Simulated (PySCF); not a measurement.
# C₃H₄BBrF₂: core binding energies at several levels of theory, part 3 of 4

PySCF 2.14.0. Atoms count from 0. The steps go on from the part before.

## (7) Core holes by ΔSCF: HF, X2C

What the job is given:

```
{"job": {"kind": "xps", "xc": "HF"}, "charge": 0, "multiplicity": 1}
B      2.085702     0.527657     0.498242
C      0.658798     0.485866    -0.076606
F      0.333363     1.460244    -0.957204
C     -0.330131    -0.412555     0.166167
Br    -0.125713    -1.838766     1.352718
C     -1.685065    -0.309784    -0.466810
F     -2.170946    -1.532341    -0.819044
H      2.844598     1.367719     0.086164
H      2.425532    -0.264773     1.334721
H     -1.617667     0.334458    -1.356565
H     -2.381587     0.158044     0.254023
```

Level: delta-SCF UKS HF, pcX-2 on the ionised atom, pcseg-1 elsewhere, spin-free X2C.

What it wrote:

```text
ground state, core basis on atom 0 (B), 162 functions
  cycle   1  E = -2936.26851410  |g| = 8.05e-01
  cycle   2  E = -2936.38368690  |g| = 5.40e-01
  cycle   3  E = -2936.44578685  |g| = 8.09e-02
  cycle   4  E = -2936.44831590  |g| = 3.03e-02
  cycle   5  E = -2936.44862282  |g| = 6.56e-03
  cycle   6  E = -2936.44865392  |g| = 3.56e-03
  cycle   7  E = -2936.44866122  |g| = 1.09e-03
  cycle   8  E = -2936.44866217  |g| = 4.26e-04
  E(ground) = -2936.44866217 Eh
hole in B 1s of atom 0
  cycle   1  E = -2928.81835927  |g| = 1.14e+00
  cycle   2  E = -2928.98662183  |g| = 6.89e-01
  cycle   3  E = -2929.20875111  |g| = 1.95e-01
  cycle   4  E = -2929.23000039  |g| = 5.37e-02
  cycle   5  E = -2929.23264766  |g| = 2.47e-02
  cycle   6  E = -2929.23452231  |g| = 2.08e-02
  cycle   7  E = -2929.23623701  |g| = 2.08e-02
  cycle   8  E = -2929.23660336  |g| = 2.10e-02
  cycle   9  E = -2929.23219277  |g| = 1.69e-02
  cycle  10  E = -2929.22902508  |g| = 2.04e-02
  cycle  11  E = -2929.22900953  |g| = 1.37e-02
  cycle  12  E = -2929.22906857  |g| = 9.49e-03
  cycle  13  E = -2929.22916034  |g| = 4.81e-03
  cycle  14  E = -2929.22918103  |g| = 2.32e-03
  cycle  15  E = -2929.22918888  |g| = 1.25e-03
  cycle  16  E = -2929.22918898  |g| = 1.03e-03
  cycle  17  E = -2929.22919035  |g| = 4.83e-04
  E(ion) = -2929.22919035 Eh   <S^2> = 0.8567   hole on atom = 1.000   binding energy = 196.452 eV
ground state, core basis on atom 1 (C), 162 functions
  cycle   1  E = -2936.46374264  |g| = 3.50e-02
  cycle   2  E = -2936.46393582  |g| = 7.40e-03
  cycle   3  E = -2936.46395096  |g| = 3.94e-03
  cycle   4  E = -2936.46395473  |g| = 7.71e-04
  cycle   5  E = -2936.46395511  |g| = 3.06e-04
  E(ground) = -2936.46395511 Eh
hole in C 1s of atom 1
  cycle   1  E = -2925.12822489  |g| = 1.49e+00
  cycle   2  E = -2925.39983992  |g| = 9.51e-01
  cycle   3  E = -2925.69828680  |g| = 1.49e-01
  cycle   4  E = -2925.70853029  |g| = 4.58e-02
  cycle   5  E = -2925.71000584  |g| = 2.37e-02
  cycle   6  E = -2925.71105318  |g| = 1.45e-02
  cycle   7  E = -2925.71174331  |g| = 9.65e-03
  cycle   8  E = -2925.71216512  |g| = 7.09e-03
  cycle   9  E = -2925.71241042  |g| = 3.77e-03
  cycle  10  E = -2925.71251276  |g| = 1.63e-03
  cycle  11  E = -2925.71252578  |g| = 8.98e-04
  cycle  12  E = -2925.71252837  |g| = 5.89e-04
  cycle  13  E = -2925.71252961  |g| = 2.63e-04
  E(ion) = -2925.71252961 Eh   <S^2> = 0.8697   hole on atom = 1.000   binding energy = 292.561 eV
ground state, core basis on atom 2 (F), 162 functions
  cycle   1  E = -2936.51105200  |g| = 4.05e-02
  cycle   2  E = -2936.51117826  |g| = 1.04e-02
  cycle   3  E = -2936.51119402  |g| = 5.62e-03
  cycle   4  E = -2936.51119913  |g| = 8.57e-04
  cycle   5  E = -2936.51119957  |g| = 2.80e-04
  E(ground) = -2936.51119957 Eh
hole in F 1s of atom 2
  cycle   1  E = -2910.16847618  |g| = 2.56e+00
  cycle   2  E = -2910.83840716  |g| = 1.18e+00
  cycle   3  E = -2911.07302476  |g| = 8.77e-02
  cycle   4  E = -2911.07550403  |g| = 2.64e-02
  cycle   5  E = -2911.07589229  |g| = 1.26e-02
  cycle   6  E = -2911.07605262  |g| = 4.53e-03
  cycle   7  E = -2911.07607446  |g| = 1.42e-03
  cycle   8  E = -2911.07607753  |g| = 8.82e-04
  cycle   9  E = -2911.07607958  |g| = 6.85e-04
  cycle  10  E = -2911.07608172  |g| = 6.20e-04
  cycle  11  E = -2911.07608520  |g| = 5.37e-04
  cycle  12  E = -2911.07609111  |g| = 3.71e-04
  E(ion) = -2911.07609111 Eh   <S^2> = 0.7627   hole on atom = 1.000   binding energy = 692.125 eV
ground state, core basis on atom 3 (C), 162 functions
  cycle   1  E = -2936.46592684  |g| = 6.26e-02
  cycle   2  E = -2936.46638887  |g| = 3.62e-02
  cycle   3  E = -2936.46660166  |g| = 4.74e-03
  cycle   4  E = -2936.46660809  |g| = 1.19e-03
  cycle   5  E = -2936.46660854  |g| = 4.50e-04
  E(ground) = -2936.46660854 Eh
hole in C 1s of atom 3
  cycle   1  E = -2925.12433253  |g| = 1.51e+00
  cycle   2  E = -2925.29253795  |g| = 1.10e+00
  cycle   3  E = -2925.70794203  |g| = 1.67e-01
  cycle   4  E = -2925.72241609  |g| = 5.03e-02
  cycle   5  E = -2925.72458204  |g| = 2.87e-02
  cycle   6  E = -2925.72657101  |g| = 2.22e-02
  cycle   7  E = -2925.72856387  |g| = 1.90e-02
  cycle   8  E = -2925.73084969  |g| = 1.69e-02
  cycle   9  E = -2925.73332811  |g| = 1.07e-02
  cycle  10  E = -2925.73463594  |g| = 7.67e-03
  cycle  11  E = -2925.73481936  |g| = 9.29e-03
  cycle  12  E = -2925.73452765  |g| = 7.86e-03
  cycle  13  E = -2925.73443452  |g| = 7.30e-03
  cycle  14  E = -2925.73435632  |g| = 7.69e-03
  cycle  15  E = -2925.73436961  |g| = 1.15e-02
  cycle  16  E = -2925.73438175  |g| = 2.85e-03
  cycle  17  E = -2925.73436497  |g| = 2.39e-03
  cycle  18  E = -2925.73436677  |g| = 1.73e-03
  cycle  19  E = -2925.73436651  |g| = 3.17e-04
  E(ion) = -2925.73436651 Eh   <S^2> = 1.1724   hole on atom = 1.000   binding energy = 292.039 eV
ground state, core basis on atom 5 (C), 162 functions
  cycle   1  E = -2936.46187857  |g| = 3.41e-02
  cycle   2  E = -2936.46204405  |g| = 9.68e-03
  cycle   3  E = -2936.46206362  |g| = 4.81e-03
  cycle   4  E = -2936.46206940  |g| = 8.20e-04
  cycle   5  E = -2936.46206967  |g| = 3.72e-04
  E(ground) = -2936.46206967 Eh
hole in C 1s of atom 5
  cycle   1  E = -2925.11216250  |g| = 1.49e+00
  cycle   2  E = -2925.43714820  |g| = 8.16e-01
  cycle   3  E = -2925.64736538  |g| = 1.57e-01
  cycle   4  E = -2925.65678073  |g| = 5.04e-02
  cycle   5  E = -2925.65803853  |g| = 1.92e-02
  cycle   6  E = -2925.65870323  |g| = 1.29e-02
  cycle   7  E = -2925.66065509  |g| = 2.59e-02
  cycle   8  E = -2925.66139727  |g| = 3.39e-02
  cycle   9  E = -2925.66085680  |g| = 3.67e-02
  cycle  10  E = -2925.65927003  |g| = 2.90e-02
  cycle  11  E = -2925.65915513  |g| = 1.71e-02
  cycle  12  E = -2925.66922421  |g| = 1.02e-01
  cycle  13  E = -2925.65965612  |g| = 1.95e-02
  cycle  14  E = -2925.65982456  |g| = 2.14e-02
  cycle  15  E = -2925.65987016  |g| = 2.15e-02
  cycle  16  E = -2925.66930371  |g| = 1.01e-01
  cycle  17  E = -2925.66115777  |g| = 2.05e-02
  cycle  18  E = -2925.66078412  |g| = 2.40e-02
  cycle  19  E = -2925.66197009  |g| = 2.54e-02
  cycle  20  E = -2925.72445941  |g| = 6.52e-01
  cycle  21  E = -2925.73988087  |g| = 8.02e-01
  cycle  22  E = -2925.66548747  |g| = 4.34e-02
  cycle  23  E = -2925.67083826  |g| = 9.13e-02
  cycle  24  E = -2925.74344867  |g| = 8.35e-01
  cycle  25  E = -2925.72953939  |g| = 6.89e-01
  cycle  26  E = -2925.73091068  |g| = 7.13e-01
  cycle  27  E = -2925.71931832  |g| = 5.83e-01
  cycle  28  E = -2925.71818149  |g| = 5.71e-01
  cycle  29  E = -2925.71960603  |g| = 6.01e-01
  cycle  30  E = -2925.70165558  |g| = 4.22e-01
  cycle  31  E = -2925.70700542  |g| = 4.73e-01
  cycle  32  E = -2925.70333591  |g| = 4.36e-01
  cycle  33  E = -2925.67526177  |g| = 1.52e-01
  cycle  34  E = -2925.66478200  |g| = 4.87e-02
  cycle  35  E = -2925.65952280  |g| = 1.41e-02
  cycle  36  E = -2925.65902181  |g| = 8.96e-03
  cycle  37  E = -2925.65898743  |g| = 6.94e-03
  cycle  38  E = -2925.65896348  |g| = 3.39e-03
  cycle  39  E = -2925.65895731  |g| = 1.58e-03
  cycle  40  E = -2925.65895236  |g| = 1.14e-03
  cycle  41  E = -2925.65894944  |g| = 1.09e-03
  cycle  42  E = -2925.65894740  |g| = 1.09e-03
  cycle  43  E = -2925.65894911  |g| = 1.51e-03
  cycle  44  E = -2925.65894557  |g| = 9.78e-04
  cycle  45  E = -2925.65894491  |g| = 5.67e-04
  cycle  46  E = -2925.65894459  |g| = 2.99e-05
  E(ion) = -2925.65894459 Eh   <S^2> = 0.8154   hole on atom = 1.000   binding energy = 293.968 eV
ground state, core basis on atom 6 (F), 162 functions
  cycle   1  E = -2936.51123560  |g| = 3.89e-02
  cycle   2  E = -2936.51132573  |g| = 8.63e-03
  cycle   3  E = -2936.51133491  |g| = 4.78e-03
  cycle   4  E = -2936.51133832  |g| = 6.30e-04
  cycle   5  E = -2936.51133851  |g| = 2.53e-04
  E(ground) = -2936.51133851 Eh
hole in F 1s of atom 6
  cycle   1  E = -2910.18622941  |g| = 2.56e+00
  cycle   2  E = -2910.85453530  |g| = 1.17e+00
  cycle   3  E = -2911.07799493  |g| = 8.43e-02
  cycle   4  E = -2911.08013862  |g| = 2.05e-02
  cycle   5  E = -2911.08043916  |g| = 9.45e-03
  cycle   6  E = -2911.08052587  |g| = 3.66e-03
  cycle   7  E = -2911.08053823  |g| = 1.19e-03
  cycle   8  E = -2911.08054041  |g| = 7.48e-04
  cycle   9  E = -2911.08054200  |g| = 6.02e-04
  cycle  10  E = -2911.08054311  |g| = 6.07e-04
  cycle  11  E = -2911.08054278  |g| = 6.02e-04
  cycle  12  E = -2911.08053569  |g| = 4.80e-04
  E(ion) = -2911.08053569 Eh   <S^2> = 0.7615   hole on atom = 1.000   binding energy = 692.007 eV
```

Run time: 79 s. Hardware: 1 thread of Arm Neoverse V1, shared host; peak memory 0.65 GiB.

The holes in one table. −ε is the ground-state orbital energy:

| hole | stands for | environment | ΔSCF (eV) | −ε (eV) | ⟨S²⟩ |
| --- | --- | --- | --- | --- | --- |
| B1s on B0 | B0 | boron bonded to C, 2 H | 196.45 (doubtful) | 207.6 | 0.857 |
| C1s on C1 | C1 | fully substituted alkene carbon bonded to F | 292.56 (doubtful) | 308.5 | 0.870 |
| F1s on F2 | F2 | vinylic fluorine | 692.12 | 716.8 | 0.763 |
| C1s on C3 | C3 | fully substituted alkene carbon bonded to Br | 292.04 (doubtful) | 308.6 | 1.172 |
| C1s on C5 | C5 | allylic sp3 CH2 bonded to F | 293.97 | 308.8 | 0.815 |
| F1s on F6 | F6 | fluorine on an sp3 carbon | 692.01 | 716.3 | 0.761 |

Doubtful: the ion did not converge, its hole moved, or its ⟨S²⟩ is well above 0.75.

## (8) Core-electron binding energies: SCAN, X2C

The job, as its differences from that of step 7:

```diff
@@ -1,2 +1,2 @@
-{"job": {"kind": "xps", "xc": "HF"}, "charge": 0, "multiplicity": 1}
+{"job": {"kind": "xps", "basis": "pcX-1"}, "charge": 0, "multiplicity": 1}
 B      2.085702     0.527657     0.498242
```

Level: delta-SCF UKS SCAN, pcX-1 on the ionised atom, pcseg-1 elsewhere, spin-free X2C.

What it wrote:

```text
ground state, core basis on atom 0 (B), 141 functions
  cycle   1  E = -2939.81914897  |g| = 5.39e-01
  cycle   2  E = -2939.65127407  |g| = 1.07e+00
  cycle   3  E = -2939.86215227  |g| = 1.99e-01
  cycle   4  E = -2939.87071170  |g| = 9.22e-02
  cycle   5  E = -2939.87272596  |g| = 2.17e-02
  cycle   6  E = -2939.87285287  |g| = 9.53e-03
  cycle   7  E = -2939.87287829  |g| = 2.33e-03
  cycle   8  E = -2939.87287787  |g| = 7.61e-04
  cycle   9  E = -2939.87287937  |g| = 2.44e-04
  E(ground) = -2940.01643317 Eh
hole in B 1s of atom 0
  cycle   1  E = -2932.25020639  |g| = 1.15e+00
  cycle   2  E = -2930.29121567  |g| = 2.03e+00
  cycle   3  E = -2932.46403476  |g| = 6.55e-01
  cycle   4  E = -2932.65932895  |g| = 2.28e-01
  cycle   5  E = -2932.67423455  |g| = 1.31e-01
  cycle   6  E = -2932.68438199  |g| = 3.90e-02
  cycle   7  E = -2932.68632661  |g| = 3.17e-02
  cycle   8  E = -2932.68746054  |g| = 2.55e-02
  cycle   9  E = -2932.68831387  |g| = 1.35e-02
  cycle  10  E = -2932.68850448  |g| = 9.11e-03
  cycle  11  E = -2932.68854387  |g| = 3.11e-03
  cycle  12  E = -2932.68854768  |g| = 1.83e-03
  cycle  13  E = -2932.68854979  |g| = 5.79e-04
  cycle  14  E = -2932.68855200  |g| = 2.79e-04
  E(ion) = -2932.83203153 Eh   <S^2> = 1.2332   hole on atom = 1.000   binding energy = 195.498 eV
ground state, core basis on atom 1 (C), 141 functions
  cycle   1  E = -2939.87453266  |g| = 2.93e-02
  cycle   2  E = -2939.87433152  |g| = 3.94e-02
  cycle   3  E = -2939.87466210  |g| = 8.40e-03
  cycle   4  E = -2939.87466872  |g| = 6.35e-03
  cycle   5  E = -2939.87468362  |g| = 2.46e-03
  cycle   6  E = -2939.87468455  |g| = 1.87e-04
  E(ground) = -2940.01757529 Eh
hole in C 1s of atom 1
  cycle   1  E = -2928.53751461  |g| = 1.51e+00
  cycle   2  E = -2923.90515294  |g| = 2.97e+00
  cycle   3  E = -2927.86167021  |g| = 1.64e+00
  cycle   4  E = -2928.96307492  |g| = 5.86e-01
  cycle   5  E = -2928.99598919  |g| = 4.78e-01
  cycle   6  E = -2929.10400859  |g| = 1.74e-01
  cycle   7  E = -2929.11788123  |g| = 2.87e-02
  cycle   8  E = -2929.11834251  |g| = 1.26e-02
  cycle   9  E = -2929.11845462  |g| = 5.80e-03
  cycle  10  E = -2929.11848744  |g| = 3.45e-03
  cycle  11  E = -2929.11850480  |g| = 1.89e-03
  cycle  12  E = -2929.11851424  |g| = 1.11e-03
  cycle  13  E = -2929.11851647  |g| = 5.57e-04
  cycle  14  E = -2929.11851652  |g| = 1.79e-04
  E(ion) = -2929.26172023 Eh   <S^2> = 0.7903   hole on atom = 1.000   binding energy = 292.682 eV
ground state, core basis on atom 2 (F), 141 functions
  cycle   1  E = -2939.87250644  |g| = 4.20e-02
  cycle   2  E = -2939.87204845  |g| = 5.03e-02
  cycle   3  E = -2939.87262304  |g| = 1.93e-02
  cycle   4  E = -2939.87268597  |g| = 1.31e-02
  cycle   5  E = -2939.87273658  |g| = 2.26e-03
  cycle   6  E = -2939.87274028  |g| = 3.16e-04
  E(ground) = -2940.01675546 Eh
hole in F 1s of atom 2
  cycle   1  E = -2913.50182850  |g| = 2.57e+00
  cycle   2  E = -2911.47282320  |g| = 2.71e+00
  cycle   3  E = -2913.32572714  |g| = 1.23e+00
  cycle   4  E = -2914.30063880  |g| = 4.27e-01
  cycle   5  E = -2914.36644483  |g| = 2.30e-01
  cycle   6  E = -2914.38650365  |g| = 1.17e-01
  cycle   7  E = -2914.39390534  |g| = 2.52e-02
  cycle   8  E = -2914.39414930  |g| = 1.00e-02
  cycle   9  E = -2914.39418573  |g| = 2.70e-03
  cycle  10  E = -2914.39418765  |g| = 9.94e-04
  cycle  11  E = -2914.39419089  |g| = 5.39e-04
  cycle  12  E = -2914.39419254  |g| = 3.90e-04
  E(ion) = -2914.54408138 Eh   <S^2> = 0.7569   hole on atom = 1.000   binding energy = 693.147 eV
ground state, core basis on atom 3 (C), 141 functions
  cycle   1  E = -2939.87523195  |g| = 4.38e-02
  cycle   2  E = -2939.87388946  |g| = 8.28e-02
  cycle   3  E = -2939.87548577  |g| = 1.95e-02
  cycle   4  E = -2939.87558249  |g| = 7.64e-03
  cycle   5  E = -2939.87559418  |g| = 1.68e-03
  cycle   6  E = -2939.87559556  |g| = 4.42e-04
  E(ground) = -2940.01859709 Eh
hole in C 1s of atom 3
  cycle   1  E = -2928.53702292  |g| = 1.52e+00
  cycle   2  E = -2926.87707831  |g| = 2.40e+00
  cycle   3  E = -2928.97065273  |g| = 6.35e-01
  cycle   4  E = -2929.05268894  |g| = 4.68e-01
  cycle   5  E = -2929.12199155  |g| = 1.56e-01
  cycle   6  E = -2929.13279059  |g| = 4.12e-02
  cycle   7  E = -2929.13355919  |g| = 1.81e-02
  cycle   8  E = -2929.13378360  |g| = 8.26e-03
  cycle   9  E = -2929.13387790  |g| = 6.62e-03
  cycle  10  E = -2929.13394704  |g| = 3.60e-03
  cycle  11  E = -2929.13396729  |g| = 2.06e-03
  cycle  12  E = -2929.13397111  |g| = 6.04e-04
  cycle  13  E = -2929.13397219  |g| = 1.55e-04
  E(ion) = -2929.27420405 Eh   <S^2> = 0.8439   hole on atom = 1.000   binding energy = 292.370 eV
ground state, core basis on atom 5 (C), 141 functions
  cycle   1  E = -2939.87315021  |g| = 4.16e-02
  cycle   2  E = -2939.87226095  |g| = 7.01e-02
  cycle   3  E = -2939.87341130  |g| = 2.04e-02
  cycle   4  E = -2939.87351728  |g| = 5.81e-03
  cycle   5  E = -2939.87352528  |g| = 2.10e-03
  cycle   6  E = -2939.87352427  |g| = 2.02e-04
  E(ground) = -2940.01568979 Eh
hole in C 1s of atom 5
  cycle   1  E = -2928.52284067  |g| = 1.50e+00
  cycle   2  E = -2924.79249659  |g| = 2.77e+00
  cycle   3  E = -2925.91500170  |g| = 2.03e+00
  cycle   4  E = -2928.95800891  |g| = 5.50e-01
  cycle   5  E = -2929.01216839  |g| = 3.54e-01
  cycle   6  E = -2929.05355209  |g| = 2.11e-01
  cycle   7  E = -2929.07499255  |g| = 3.69e-02
  cycle   8  E = -2929.07563602  |g| = 1.76e-02
  cycle   9  E = -2929.07581002  |g| = 5.21e-03
  cycle  10  E = -2929.07583361  |g| = 2.12e-03
  cycle  11  E = -2929.07584155  |g| = 1.64e-03
  cycle  12  E = -2929.07584604  |g| = 1.18e-03
  cycle  13  E = -2929.07584892  |g| = 6.54e-04
  cycle  14  E = -2929.07585038  |g| = 4.77e-04
  E(ion) = -2929.21820802 Eh   <S^2> = 0.7732   hole on atom = 1.000   binding energy = 293.814 eV
ground state, core basis on atom 6 (F), 141 functions
  cycle   1  E = -2939.87132516  |g| = 4.58e-02
  cycle   2  E = -2939.87104851  |g| = 4.83e-02
  cycle   3  E = -2939.87152551  |g| = 2.14e-02
  cycle   4  E = -2939.87160103  |g| = 1.20e-02
  cycle   5  E = -2939.87164223  |g| = 2.59e-03
  cycle   6  E = -2939.87164146  |g| = 3.90e-04
  E(ground) = -2940.01567850 Eh
hole in F 1s of atom 6
  cycle   1  E = -2913.52409941  |g| = 2.57e+00
  cycle   2  E = -2912.44168146  |g| = 2.45e+00
  cycle   3  E = -2913.86416999  |g| = 9.65e-01
  cycle   4  E = -2914.25722274  |g| = 5.10e-01
  cycle   5  E = -2914.33405541  |g| = 3.27e-01
  cycle   6  E = -2914.39566580  |g| = 6.89e-02
  cycle   7  E = -2914.39756255  |g| = 2.22e-02
  cycle   8  E = -2914.39775526  |g| = 8.95e-03
  cycle   9  E = -2914.39779298  |g| = 1.42e-03
  cycle  10  E = -2914.39779312  |g| = 8.59e-04
  cycle  11  E = -2914.39779474  |g| = 4.29e-04
  E(ion) = -2914.54732384 Eh   <S^2> = 0.7566   hole on atom = 1.000   binding energy = 693.029 eV
```

It took 43 s on 1 thread of Arm Neoverse V1, shared host; peak memory 0.45 GiB.

The holes in one table. −ε is the ground-state orbital energy:

| hole | stands for | environment | ΔSCF (eV) | −ε (eV) | ⟨S²⟩ |
| --- | --- | --- | --- | --- | --- |
| B1s on B0 | B0 | boron bonded to C, 2 H | 195.50 (doubtful) | 180.5 | 1.233 |
| C1s on C1 | C1 | fully substituted alkene carbon bonded to F | 292.68 | 276.1 | 0.790 |
| F1s on F2 | F2 | vinylic fluorine | 693.15 | 667.1 | 0.757 |
| C1s on C3 | C3 | fully substituted alkene carbon bonded to Br | 292.37 | 276.2 | 0.844 |
| C1s on C5 | C5 | allylic sp3 CH2 bonded to F | 293.81 | 276.5 | 0.773 |
| F1s on F6 | F6 | fluorine on an sp3 carbon | 693.03 | 666.4 | 0.757 |

Doubtful: the ion did not converge, its hole moved, or its ⟨S²⟩ is well above 0.75. Rows just under that mark are hardly safer.

(Part 3 of 4 ends here.)
